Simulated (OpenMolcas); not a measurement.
# GeSiH5Cl (SMILES Cl[SiH2][GeH3]): a chain of runs

We compute the energy (HF/ANO-RCC-MB), then the energy (CASSCF(2,2)/ANO-RCC-VDZP), then the energy along one coordinate (CASPT2(2,2)/ANO-RCC-VDZP), then an energy scan (SC-NEVPT2(2,2)/ANO-RCC-VDZP), then an energy scan (MC-PDFT[tPBE](2,2)/ANO-RCC-VDZP) of GeSiH5Cl. 

The results are computed with OpenMolcas 26.06.

## Step 1: Starting point

GeSiH5Cl: 8 atoms, total charge 0, spin state singlet. SMILES: `Cl[SiH2][GeH3]`. The shape is that of a PBE0-D4/def2-TZVP optimisation.

Bond lengths: Cl1–Si2 2.062 Å, Si2–Ge3 2.377 Å, Si2–H4 1.484 Å, Si2–H5 1.484 Å, Ge3–H6 1.536 Å, Ge3–H7 1.538 Å, Ge3–H8 1.536 Å. Some angles: Cl1–Si2–Ge3 109.1°, Cl1–Si2–H4 107.8°, Cl1–Si2–H5 107.8°, Ge3–Si2–H4 111.5°, Ge3–Si2–H5 111.5°, Si2–Ge3–H6 110.0°, Si2–Ge3–H7 109.9°, Si2–Ge3–H8 110.0°, H4–Si2–H5 109.1°, H6–Ge3–H7 108.9°.

## Step 2: The energy at HF/ANO-RCC-MB (DKH2) (run 1)

File struct.xyz:

```xyz
8

Cl    -2.290300     1.217200    -0.310600
Si    -0.414100     0.602600    -0.906900
Ge     0.581500    -0.662200     0.842700
H     -0.573600    -0.206400    -2.140800
H      0.380700     1.815700    -1.222200
H      0.711200     0.201700     2.106100
H      1.981500    -1.135500     0.415600
H     -0.284600    -1.890300     1.160200
```

File step1.inp:

```
&GATEWAY
  Coord=struct.xyz
  Basis=ANO-RCC-MB
  Group=NoSym

&SEWARD

&SCF
  PrOrbitals=0

&LOCALISATION
  Occupied
  Freeze
  Pipek-Mezey

&LOCALISATION
  FileOrb=$Project.LocOrb
  Virtual
  Pipek-Mezey
```

Run with:

```bash
$ export MOLCAS_MEM=1860
$ pymolcas step1.inp > step1.log
```

The program printed, cut to the lines that bear on the results:

```text
--- Start Module: gateway ---
[...]
--- Stop Module: gateway /rc=_RC_ALL_IS_WELL_ ---
[...]
      Basis functions           41
[...]
       Convergence after   8 Iterations
[...]
::    Total SCF energy                              -2850.2600098971
[...]
      Total spin, S                                     0.0000000000
[...]
      Total electronic charge=   68.000000
      Total            charge=   -0.000000
[...]
      Dipole Moment (debye):
      Origin of the operator (angstrom)=   -0.3274    0.0652    0.1859
                   X=  2.2193E+00               Y= -9.0361E-01               Z= -3.1647E-01           Total=  2.4170E+00
      Quadrupole Moment (debye*angstrom):
[...]
--- Start Module: localisation ---
[...]
--- Stop Module: localisation /rc=_RC_ALL_IS_WELL_ ---
--- Start Module: localisation ---
[...]
--- Stop Module: localisation /rc=_RC_ALL_IS_WELL_ ---
[...]
```

Run time: 5.1 s. Hardware: 1 thread of Arm Neoverse V1, shared host; peak memory 0.42 GiB.

## Step 3: The energy at CASSCF(2,2)/ANO-RCC-VDZP (DKH2, RICD fitting) (run 2)

struct.xyz is that of step 2.

File step2.inp:

```
&GATEWAY
  COORD
  struct.xyz
  BASIS
  ANO-RCC-MB
  GROUP
  NoSym

&SEWARD

&RASSCF
  FILEORB
  $CurrDir/step1.LocOrb
  ALTER
  2
  1 27 34
  1 35 40
  SPIN
  1
  NACTEL
  2 0 0
  INACTIVE
  33
  RAS2
  2
  ORBLISTING
  Nothing
>>> COPY $Project.RunFile RUNFIL1
>>> COPY $Project.RasOrb INPORB

&GATEWAY
  COORD
  struct.xyz
  BASIS
  ANO-RCC-VDZP
  GROUP
  NoSym
  RICD

&SEWARD
>>> COPY $Project.RunFile RUNFIL2

&EXPBAS

&RASSCF
  FILEORB
  $Project.ExpOrb
  SPIN
  1
  NACTEL
  2 0 0
  INACTIVE
  33
  RAS2
  2
  ORBLISTING
  Nothing
```

Run with:

```bash
$ export MOLCAS_MEM=1860
$ pymolcas step2.inp > step2.log
```

The program printed, cut to the lines that bear on the results:

```text
--- Start Module: gateway ---
[...]
      Basis functions           41
[...]
      Number of active orbitals                  2
[...]
      Spin quantum number                      0.0
[...]
      Active orbitals                            2
[...]
      Number of CSFs                             3
[...]
      Number of root(s) required                 1
[...]
      Convergence after  9 iterations
[...]
      printout of CI-coefficients larger than  0.05 for root  1
      energy=   -2850.273926
      conf/sym  11     Coeff  Weight
             1  20   0.99378 0.98760
             3  02  -0.11135 0.01240
      Natural orbitals and occupation numbers for root  1
      sym 1:   1.975203   0.024797
      ************************************************************************************************************************
      *                                                    Final results                                                     *
[...]
::    RASSCF root number  1 Total energy:  -2850.27392573
[...]
      Basis functions           88
[...]
      Convergence after 12 iterations
[...]
::    RASSCF root number  1 Total energy:  -2850.46832963
[...]
      Total electronic charge=   68.000000
      Total            charge=   -0.000000
[...]
```

Wall time 15 s (1 thread of Arm Neoverse V1, shared host); peak memory 0.42 GiB.

## Step 4: An energy scan at CASPT2(2,2)/ANO-RCC-VDZP (DKH2, RICD fitting, ipea shift 0.25 Eh, pt2 variant SS) (run 3)

File step3.inp:

```
>>> COPY $CurrDir/step2.RasOrb $Project.RasOrb
>>> ForEach K in (1, 2, 3, 4, 5, 6, 7, 8, 9)

&GATEWAY
  COORD = $CurrDir/point$K.xyz
  BASIS = ANO-RCC-VDZP
  GROUP = NoSym
  RICD

&SEWARD

&RASSCF
  FILEORB = $Project.RasOrb
  SPIN = 1
  NACTEL = 2 0 0
  INACTIVE = 33
  RAS2 = 2
  ORBLISTING = Nothing

&CASPT2
  IMAGINARY = 0.2
  FROZEN = 19
>>> EndDo
```

Run with:

```bash
$ export MOLCAS_MEM=1860
$ pymolcas step3.inp > step3.log
```

The program printed:

```text
--- Start Module: gateway ---

                                              &GATEWAY

                       available to each process: 1.9 GB of memory, 1 thread

++    Symmetry information:
      ---------------------

                    Character Table for C1

                             E
                    a        1  x, y, xy, Rz, z, xz, Ry, yz, Rx, I
--

++    Basis set information:
      ----------------------

      Basis set label: CL.ANO-RCC...4S3P1D.

      Electronic valence basis set:
      ------------------
      Associated Effective Charge  17.000000 au
      Associated Actual Charge     17.000000 au
      Nuclear Model: Point charge

      Shell  nPrim  nBasis  Cartesian Spherical Contaminant
         s      17       4        X
         p      12       3        X
         d       5       1                 X

      Basis set label: SI.ANO-RCC...4S3P1D.

      Electronic valence basis set:
      ------------------
      Associated Effective Charge  14.000000 au
      Associated Actual Charge     14.000000 au
      Nuclear Model: Point charge

      Shell  nPrim  nBasis  Cartesian Spherical Contaminant
         s      17       4        X
         p      12       3        X
         d       5       1                 X

      Basis set label: GE.ANO-RCC...5S4P2D.

      Electronic valence basis set:
      ------------------
      Associated Effective Charge  32.000000 au
      Associated Actual Charge     32.000000 au
      Nuclear Model: Point charge

      Shell  nPrim  nBasis  Cartesian Spherical Contaminant
         s      20       5        X
         p      17       4        X
         d      11       2                 X

      Basis set label: H.ANO-RCC...2S1P.

      Electronic valence basis set:
      ------------------
      Associated Effective Charge   1.000000 au
      Associated Actual Charge      1.000000 au
      Nuclear Model: Point charge

      Shell  nPrim  nBasis  Cartesian Spherical Contaminant
         s       8       2        X
         p       4       1        X
--

++    Molecular structure info:
      -------------------------

                    ************************************************
                    **** Cartesian Coordinates / bohr, angstrom ****
                    ************************************************

     Center  Label                x              y              z                     x              y              z
        1      CL1             -4.358111       2.147653      -0.819576             -2.306213       1.136489      -0.433701
        2      SI2             -0.812607       0.986227      -1.946420             -0.430013       0.521889      -1.030001
        3      GE3              1.068805      -1.403898       1.359845              0.565587      -0.742911       0.719599
[... 4 lines of this table left out ...]
        8      H8              -0.567887      -3.724671       1.959833             -0.300513      -1.971011       1.037099

                    ***************************************
                    *    InterNuclear Distances / bohr    *
                    ***************************************

               1 CL1           2 SI2           3 GE3           4 H4            5 H5            6 H6
    1 CL1      0.000000
    2 SI2      3.897343        0.000000
    3 GE3      6.842135        4.492638        0.000000
    4 H4       5.250408        2.524674        5.905953        0.000000
    5 H5       5.451936        2.804657        6.107097        4.343239        0.000000
    6 H6       7.530667        6.124926        2.902637        8.176855        7.017937        0.000000
    7 H7       9.317488        6.126006        2.907003        6.914470        7.059216        4.727926
    8 H8       7.521642        6.124644        2.902539        6.888426        8.419974        4.729154

               7 H7            8 H8
    7 H7       0.000000
    8 H8       4.727852        0.000000

                    *******************************************
                    *    InterNuclear Distances / angstrom    *
                    *******************************************

               1 CL1           2 SI2           3 GE3           4 H4            5 H5            6 H6
    1 CL1      0.000000
    2 SI2      2.062385        0.000000
    3 GE3      3.620702        2.377402        0.000000
    4 H4       2.778396        1.336000        3.125296        0.000000
    5 H5       2.885040        1.484161        3.231737        2.298343        0.000000
    6 H6       3.985057        3.241171        1.536009        4.327005        3.713732        0.000000
    7 H7       4.930602        3.241743        1.538320        3.658980        3.735576        2.501911
    8 H8       3.980282        3.241022        1.535957        3.645198        4.455658        2.502560

               7 H7            8 H8
    7 H7       0.000000
    8 H8       2.501872        0.000000

                    **************************************
                    *    Valence Bond Angles / degree    *
                    **************************************
                          Atom centers                 Phi
                      4 H4       2 SI2      5 H5       109.06
                      6 H6       3 GE3      7 H7       108.94
                      6 H6       3 GE3      8 H8       109.10
                      7 H7       3 GE3      8 H8       108.94
--

            Nuclear Potential Energy            315.78027414 au

--- Stop Module: gateway /rc=_RC_ALL_IS_WELL_ ---
--- Module gateway spent 3 seconds ---

--- Start Module: seward ---

                                              &SEWARD

[... 135 lines left out ...]
      Convergence after 10 iterations
[... 12 lines left out ...]
      conf/sym  11     Coeff  Weight
[... 14 lines left out ...]
      RASSCF energy for state  1                  -2850.45729542
[... 42 lines left out ...]
      Dipole Moment (debye):
[... 125 lines left out ...]
      Imaginary shift                            0.20
[... 51 lines left out ...]
      Total energy:           -2850.9713294094
[... 298 lines left out ...]
                                         RASSCF iterations: Energy and convergence statistics
[... 22 lines left out ...]
      energy=   -2850.468329
[... 11 lines left out ...]
++    Final optimization conditions:
[... 17 lines left out ...]
      Von Neumann Entropy (Root   1) =  0.07678
[... 112 lines left out ...]
 ###    WARNING: User changed nr of frozen orbitals.                         ###
[... 88 lines left out ...]
      Reference energy:       -2850.4683289694
[... 232 lines left out ...]
      Nuclear repulsion energy =  314.15034168
[... 90 lines left out ...]
      printout of CI-coefficients larger than  0.05 for root  1
[... 9 lines left out ...]
      *                                                    Final results                                                     *
[... 19 lines left out ...]
::    RASSCF root number  1 Total energy:  -2850.46386644
[... 101 lines left out ...]
      Spin density orbitals for root   1 are written to the SPDORB.1 file
[... 98 lines left out ...]
  FINAL CASPT2 RESULT:
[... 30 lines left out ...]
::    CASPT2 Root  1     Total energy:  -2850.97606895
[... 291 lines left out ...]
      Note: transformation to natural orbitals
[... 8 lines left out ...]
      Natural orbitals and occupation numbers for root  1
[... 20 lines left out ...]
      Final state energy(ies):
[... 103 lines left out ...]
      Natural orbitals for root   1 are written to the RASORB.1 file
[... 72 lines left out ...]
 Compute H0 matrices for state    1
[... 34 lines left out ...]
      Reference weight:           0.85574
[... 306 lines left out ...]
      Convergence after 10 iterations
[... 12 lines left out ...]
      conf/sym  11     Coeff  Weight
[... 14 lines left out ...]
      RASSCF energy for state  1                  -2850.41151677
[... 42 lines left out ...]
      Dipole Moment (debye):
[... 126 lines left out ...]
      Imaginary shift                            0.20
[... 49 lines left out ...]
      Total energy:           -2850.9215006717
[... 297 lines left out ...]
                                         RASSCF iterations: Energy and convergence statistics
[... 22 lines left out ...]
      energy=   -2850.377116
[... 11 lines left out ...]
++    Final optimization conditions:
[... 17 lines left out ...]
      Von Neumann Entropy (Root   1) =  0.46786
[... 112 lines left out ...]
 ###    WARNING: User changed nr of frozen orbitals.                         ###
[... 87 lines left out ...]
      Reference energy:       -2850.3771160876
[... 234 lines left out ...]
      Nuclear repulsion energy =  309.90963814
[... 90 lines left out ...]
      printout of CI-coefficients larger than  0.05 for root  1
[... 9 lines left out ...]
      *                                                    Final results                                                     *
[... 19 lines left out ...]
::    RASSCF root number  1 Total energy:  -2850.35158219
[... 101 lines left out ...]
      Spin density orbitals for root   1 are written to the SPDORB.1 file
[... 96 lines left out ...]
  FINAL CASPT2 RESULT:
[... 27 lines left out ...]
::    CASPT2 Root  1     Total energy:  -2850.85917641
[... 291 lines left out ...]
      Note: transformation to natural orbitals
[... 8 lines left out ...]
      Natural orbitals and occupation numbers for root  1
[... 20 lines left out ...]
      Final state energy(ies):
[... 103 lines left out ...]
      Natural orbitals for root   1 are written to the RASORB.1 file
[... 72 lines left out ...]
 Compute H0 matrices for state    1
[... 32 lines left out ...]
      Reference weight:           0.85531
[... 305 lines left out ...]
      Convergence after  8 iterations
[... 12 lines left out ...]
      conf/sym  11     Coeff  Weight
[... 14 lines left out ...]
      RASSCF energy for state  1                  -2850.33430110
[... 42 lines left out ...]
      Dipole Moment (debye):
[... 52 lines left out ...]
      NBO located      1.003 non-bonded electrons on atom GE3
      NBO located      0.998 non-bonded electrons on atom GE3
      NBO located      0.998 non-bonded electrons on atom GE3
      NBO located      0.998 non-bonded electrons on atom GE3
      NBO located      1.001 non-bonded electrons on atom GE3
      NBO located      1.000 non-bonded electrons on atom GE3
      NBO located      1.000 non-bonded electrons on atom GE3
      NBO located      1.000 non-bonded electrons on atom GE3
      NBO located      1.000 non-bonded electrons on atom GE3
      NBO located      1.000 non-bonded electrons on atom GE3
      NBO located      1.000 non-bonded electrons on atom GE3
      NBO located      1.000 non-bonded electrons on atom GE3
      The remaining    8.936 electrons are to be considered as diffuse
--

--

      Average orbitals are written to the RASORB file
      Natural orbitals for root   1 are written to the RASORB.1 file
      Spin density orbitals for root   1 are written to the SPDORB.1 file

--- Stop Module: rasscf /rc=_RC_ALL_IS_WELL_ ---
--- Module rasscf spent 3 seconds ---

--- Start Module: caspt2 ---

                                              &CASPT2

                       available to each process: 1.9 GB of memory, 1 thread

 ###############################################################################
 ###    WARNING: User changed nr of frozen orbitals.                         ###
 ###############################################################################

++    Wave function specifications:
      -----------------------------

      Number of closed shell electrons          28
      Number of electrons in active shells       2
      Max number of holes in RAS1 space          0
      Max number of electrons in RAS3 space      0
      Number of inactive orbitals               14
      Number of active orbitals                  2
      Number of secondary orbitals              53
      Spin quantum number                      0.0
      State symmetry                             1
      Number of CSFs                             3
      Number of CASSCF root(s) available         1
      CASPT2 state passed to geometry opt.       1
      A file JOBMIX will be created
      This is a CASSCF or RASSCF reference function
--

++    Orbital specifications:
      -----------------------

      Symmetry species                           1
                                                 a
      Frozen orbitals                           19
      Inactive orbitals                         14
      Active orbitals                            2
      Secondary orbitals                        53
      Deleted orbitals                           0
      Number of basis functions                 88
--

++    CASPT2 specifications:
      ----------------------

      Type of calculation                        SS-CASPT2
      Fock operator                              state-specific
      IPEA shift                                 0.25
      Real shift                                 0.00
      Imaginary shift                            0.20
      The input orbitals will be transformed to quasi-canonical
--

--------------------------------------------------------------------------------
 Estimated memory requirements:
  POLY3 :                   250070
  RHS:                      569554
  SIGMA :                   550510
  PRPCTL:                        0
 Available workspace:    232486788

++ CASPT2 computation for group   1

********************************************************************************
 Multi-State initialization phase begins for group   1
--------------------------------------------------------------------------------
********************************************************************************
 Compute H0 matrices for state    1
--------------------------------------------------------------------------------
--------------------------------------------------------------------------------
 H0 matrices have been computed.

********************************************************************************
  CASPT2 EQUATION SOLUTION
--------------------------------------------------------------------------------

  Total nr of CASPT2 parameters:
   Before reduction:      387630
   After  reduction:      379719

 Variance of |WF0>:       2.3243506952

 The contributions to the second order correlation energy in atomic units.
-----------------------------------------------------------------------------------------------------------------------------
  IT.      VJTU        VJTI        ATVX        AIVX        VJAI        BVAT        BJAT        BJAI        TOTAL       RNORM
-----------------------------------------------------------------------------------------------------------------------------
   1     0.000000   -0.000013   -0.000000   -0.002975   -0.008593   -0.000066   -0.020316   -0.470321   -0.502284    0.001095
   2     0.000000   -0.000013   -0.000000   -0.003014   -0.008599   -0.000066   -0.020328   -0.470337   -0.502357    0.000133
   3     0.000000   -0.000013   -0.000000   -0.003015   -0.008598   -0.000066   -0.020326   -0.470335   -0.502353    0.000012
   4     0.000000   -0.000013   -0.000000   -0.003014   -0.008598   -0.000066   -0.020326   -0.470334   -0.502352    0.000001
-----------------------------------------------------------------------------------------------------------------------------

  FINAL CASPT2 RESULT:

      Reference energy:       -2850.3343010934
      E2 (Non-variational):      -0.5023517541
      Shift correction:          -0.0031010658
      E2 (Variational):          -0.5054528199
      Total energy:           -2850.8397539133
      Residual norm:              0.0000001893
      Reference weight:           0.85577

      Contributions to the CASPT2 correlation energy
      Active & Virtual Only:         -0.0000656920
      One Inactive Excited:          -0.0233403967
      Two Inactive Excited:          -0.4789456654

++ Denominators, etc.
--------------------------------------------------------------------------------------------------------------
 Report on small energy denominators, large coefficients, and large energy contributions.
CASE  SYMM ACTIVE-MIX  NON-ACTIVE INDICES          DENOMINATOR     RHS VALUE       COEFFICIENT     CONTRIBUTION
BJAIM    1  Se1.085 In1.022 Se1.085 In1.023         9.07755731      0.23465631     -0.02583765     -0.00606297
BJAIM    1  Se1.084 In1.021 Se1.087 In1.024         9.47566773      0.22181990     -0.02339900     -0.00519036
BJAIM    1  Se1.084 In1.022 Se1.085 In1.024         9.07059919      0.23859599     -0.02629157     -0.00627306
BJAIM    1  Se1.084 In1.023 Se1.084 In1.024         8.76215992     -0.22911100      0.02613415     -0.00598762
--

   (Skipping property calculation,
    use PROP keyword to activate)
--

  Total CASPT2 energies:
::    CASPT2 Root  1     Total energy:  -2850.83975391

  A NEW JOBIPH FILE NAMED 'JOBMIX' IS PREPARED.
********************************************************************************
--- Stop Module: caspt2 /rc=_RC_ALL_IS_WELL_ ---
--- Module caspt2 spent 1 second ---

>>> END FOREACH

.##################.
.# Happy landing! #.
.##################.

    Timing: Wall=96.85 User=86.15 System=10.43
```

It took 98 s on 1 thread of Arm Neoverse V1, shared host; peak memory 0.25 GiB.

The scan, from its lowest point:

| H4–Si2 (Å) | energy (kJ/mol) |
| --- | --- |
| 1.336 | 26.3 |
| 1.484 | 0.0 |
| 1.632 | 13.9 |
| 1.855 | 68.9 |
| 2.152 | 157.2 |
| 2.523 | 250.5 |
| 2.968 | 320.8 |
| 3.562 | 359.7 |
| 4.452 | 371.8 |

(Part 1 of 3 ends here.)
